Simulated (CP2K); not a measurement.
**GFN1-xTB run of CH7BO2Si (SMILES C[SiH2]B(O)O)**

Aim: the energy change on altering one bond length of CH7BO2Si at GFN1-xTB, from 2 runs. 

The results are computed with CP2K 2026.2.

4 further runs of the same task are left out: 4 set aside as unsound or not needed.

### 1 The molecule

CH7BO2Si has 12 atoms, charge 0, and is taken as a singlet. As SMILES, `C[SiH2]B(O)O`. Geometry: a rough force-field guess. This is one conformer, not always the lowest.

Bond lengths: C1–Si2 1.800 Å, Si2–B3 1.949 Å, B3–O4 1.371 Å, B3–O5 1.490 Å, C1–H6 1.131 Å, C1–H7 1.105 Å, C1–H8 1.164 Å, Si2–H9 1.489 Å, Si2–H10 1.481 Å, O4–H11 0.995 Å, O5–H12 1.000 Å. Some angles: C1–Si2–B3 109.0°, Si2–B3–O4 122.3°, Si2–B3–O5 119.1°, O4–B3–O5 118.6°, C1–Si2–H9 108.6°, C1–Si2–H10 109.4°, B3–Si2–H9 111.3°, B3–Si2–H10 110.9°, Si2–C1–H6 113.5°, Si2–C1–H7 112.1°.

### 2 A single-point energy at GFN1-xTB

File molecule.xyz:

```xyz
12

C     -1.054200     1.326500     0.776100
Si     0.351900     0.203600     0.755200
B      0.393400    -0.728400    -0.956200
O     -0.626500    -1.545200    -1.370600
O      1.598700    -0.598800    -1.821700
H     -1.142600     1.921400     1.734300
H     -2.012000     0.795600     0.625500
H     -0.954400     2.124700    -0.065000
H      0.212400    -0.752700     1.887600
H      1.598400     0.973900     0.968900
H     -0.507700    -2.457600    -0.990900
H      2.219700    -1.317900    -1.509100
```

File gas.inp:

```
&GLOBAL
 PROJECT_NAME gas
 RUN_TYPE ENERGY
 PRINT_LEVEL MEDIUM
&END GLOBAL

&FORCE_EVAL
 METHOD Quickstep
 &DFT
  &QS
   METHOD XTB
   EPS_DEFAULT 1.0E-10
   &XTB
    GFN_TYPE 1
    CHECK_ATOMIC_CHARGES F
   &END XTB
  &END QS
  &POISSON
   PERIODIC NONE
   POISSON_SOLVER ANALYTIC
  &END POISSON
  &SCF
   SCF_GUESS ATOMIC
   EPS_SCF 1.0E-07
   MAX_SCF 150
   ADDED_MOS 4
   &DIAGONALIZATION
    ALGORITHM STANDARD
   &END DIAGONALIZATION
   &MIXING
    METHOD BROYDEN_MIXING
    ALPHA 0.4
    NBUFFER 8
   &END MIXING
   &SMEAR ON
    METHOD FERMI_DIRAC
    ELECTRONIC_TEMPERATURE [K] 300
   &END SMEAR
  &END SCF
  &PRINT
   &MOMENTS
    PERIODIC F
    REFERENCE COM
    MAX_MOMENT 1
   &END MOMENTS
   &MO ON
    ENERGIES T
    OCCUPATION_NUMBERS T
    NDIGITS 6
    &EACH
     QS_SCF 0
    &END EACH
    ADD_LAST NUMERIC
   &END MO
   &HIRSHFELD OFF
   &END HIRSHFELD
  &END PRINT
 &END DFT
 &SUBSYS
  &CELL
   ABC 14.2 14.6 13.7
   PERIODIC NONE
  &END CELL
  &TOPOLOGY
   COORD_FILE_NAME molecule.xyz
   COORD_FILE_FORMAT XYZ
   &CENTER_COORDINATES
   &END CENTER_COORDINATES
  &END TOPOLOGY
 &END SUBSYS
&END FORCE_EVAL
```

Run with:

```bash
OMP_NUM_THREADS=1 cp2k.psmp -i gas.inp > gas.out 2>&1
```

Log:

```text
CP2K| version string:                                       CP2K version 2026.2
[...]
 GLOBAL| Method name                                                        CP2K
[...]
 GLOBAL| Run type                                                         ENERGY
[...]
                             - Atoms:                                         12
[...]
                             - Spherical basis functions:                     39
[...]
 Number of electrons:                                                         30
[...]
     1 NoMix/Diag. 0.40E+00    0.0     1.29205269       -18.3833101387 -1.84E+01
[...]
    60 Broy./Diag. 0.40E+00    0.0     0.00000006       -18.5871905866  1.36E-07
  *** SCF run converged in    60 steps ***
[...]
  Fermi energy:                                                -0.31563885355582
[...]
 TB_DIPOLE| Moment [Debye]         -0.08300273      -1.69476813       2.05338221
 TB_DIPOLE| Derivative [a.u.]       0.00000000       0.00000000       0.00000000
[...]
 ENERGY| Total FORCE_EVAL ( QS ) energy [hartree]            -18.587190586565843
[...]
```

It took 0.34 s on 1 thread of Arm Neoverse V2, shared host.

### 3 The distorted shape, same level

File molecule.xyz:

```xyz
12

C     -1.546318     1.719501     0.783415
Si     0.351900     0.203600     0.755200
B      0.393400    -0.728400    -0.956200
O     -0.626500    -1.545200    -1.370600
O      1.598700    -0.598800    -1.821700
H     -1.634718     2.314401     1.741615
H     -2.504118     1.188601     0.632815
H     -1.446518     2.517701    -0.057685
H      0.212400    -0.752700     1.887600
H      1.598400     0.973900     0.968900
H     -0.507700    -2.457600    -0.990900
H      2.219700    -1.317900    -1.509100
```

File calc.inp:

```
&GLOBAL
   PROJECT calc
   RUN_TYPE ENERGY
   PRINT_LEVEL MEDIUM
&END GLOBAL

&FORCE_EVAL
   METHOD QS
   &DFT
      ! Quickstep
      &QS
         METHOD XTB
         EPS_DEFAULT 1.0E-10
         &XTB
            GFN_TYPE 1
            CHECK_ATOMIC_CHARGES F
         &END XTB
      &END QS
      &POISSON
         PERIODIC NONE
         POISSON_SOLVER ANALYTIC
      &END POISSON
      ! SCF settings
      &SCF
         SCF_GUESS ATOMIC
         EPS_SCF 1.0E-07
         MAX_SCF 150
         ADDED_MOS 4
         &DIAGONALIZATION
            ALGORITHM STANDARD
         &END DIAGONALIZATION
         &MIXING
            METHOD BROYDEN_MIXING
            ALPHA 0.4
            NBUFFER 8
         &END MIXING
         &SMEAR ON
            METHOD FERMI_DIRAC
            ELECTRONIC_TEMPERATURE [K] 300
         &END SMEAR
      &END SCF
      &PRINT
         &MOMENTS
            PERIODIC F
            REFERENCE COM
            MAX_MOMENT 1
         &END MOMENTS
         &MO ON
            ENERGIES T
            OCCUPATION_NUMBERS T
            NDIGITS 6
            &EACH
               QS_SCF 0
            &END EACH
            ADD_LAST NUMERIC
         &END MO
         &HIRSHFELD OFF
         &END HIRSHFELD
      &END PRINT
   &END DFT
   &SUBSYS
      &CELL
         ABC 14.7 15 13.7
         PERIODIC NONE
      &END CELL
      &TOPOLOGY
         COORD_FILE_NAME molecule.xyz
         COORD_FILE_FORMAT XYZ
         &CENTER_COORDINATES
         &END CENTER_COORDINATES
      &END TOPOLOGY
   &END SUBSYS
&END FORCE_EVAL
```

Run with:

```bash
OMP_NUM_THREADS=1 cp2k.psmp calc.inp > calc.out
```

Log:

```text
CP2K| version string:                                       CP2K version 2026.2
[...]
 GLOBAL| Method name                                                        CP2K
[...]
 GLOBAL| Run type                                                         ENERGY
[...]
                             - Atoms:                                         12
[...]
                             - Spherical basis functions:                     39
[...]
 Number of electrons:                                                         30
[...]
     1 NoMix/Diag. 0.40E+00    0.0     1.29207596       -18.3177654517 -1.83E+01
[...]
    55 Broy./Diag. 0.40E+00    0.0     0.00000005       -18.5456253911 -4.35E-08
  *** SCF run converged in    55 steps ***
[...]
  Fermi energy:                                                -0.33582543809845
[...]
 TB_DIPOLE| Moment [Debye]          1.27688507      -2.92429126       1.84116613
 TB_DIPOLE| Derivative [a.u.]       0.00000000       0.00000000       0.00000000
[...]
 ENERGY| Total FORCE_EVAL ( QS ) energy [hartree]            -18.545625391090081
[...]
```

Run time: 0.34 s. Hardware: 1 thread of Arm Neoverse V2, shared host.

### 4 Summary of results

At GFN1-xTB:

| quantity | value |
| --- | --- |
| first shape: total energy | -18.58719 Eh |
| first shape: dipole moment (from atomic charges alone) | 2.66 D |
| first shape: HOMO energy | -11.07 eV |
| first shape: LUMO energy | -7.69 eV |
| first shape: HOMO–LUMO gap | 3.38 eV |
| first shape: dispersion energy | -9.62 kJ/mol |
| distorted shape: total energy | -18.54563 Eh |
| distorted shape: dipole moment (from atomic charges alone) | 3.68 D |
| distorted shape: HOMO energy | -11.06 eV |
| distorted shape: LUMO energy | -8.24 eV |
| distorted shape: HOMO–LUMO gap | 2.81 eV |
| distorted shape: dispersion energy | -9.61 kJ/mol |
| energy change with the C1–Si2 bond stretched from 1.800 to 2.429 Å | 1.131 eV |

With the C1–Si2 bond stretched from 1.800 to 2.429 Å the energy rises by 1.13 eV (109 kJ/mol). The first shape isn't relaxed at this level, so the change isn't measured from a minimum. The dipole (first shape) comes from point charges on the atoms alone, without atomic dipoles, so it is partial. The dipole (distorted shape) comes from point charges on the atoms alone, without atomic dipoles, so it is partial.
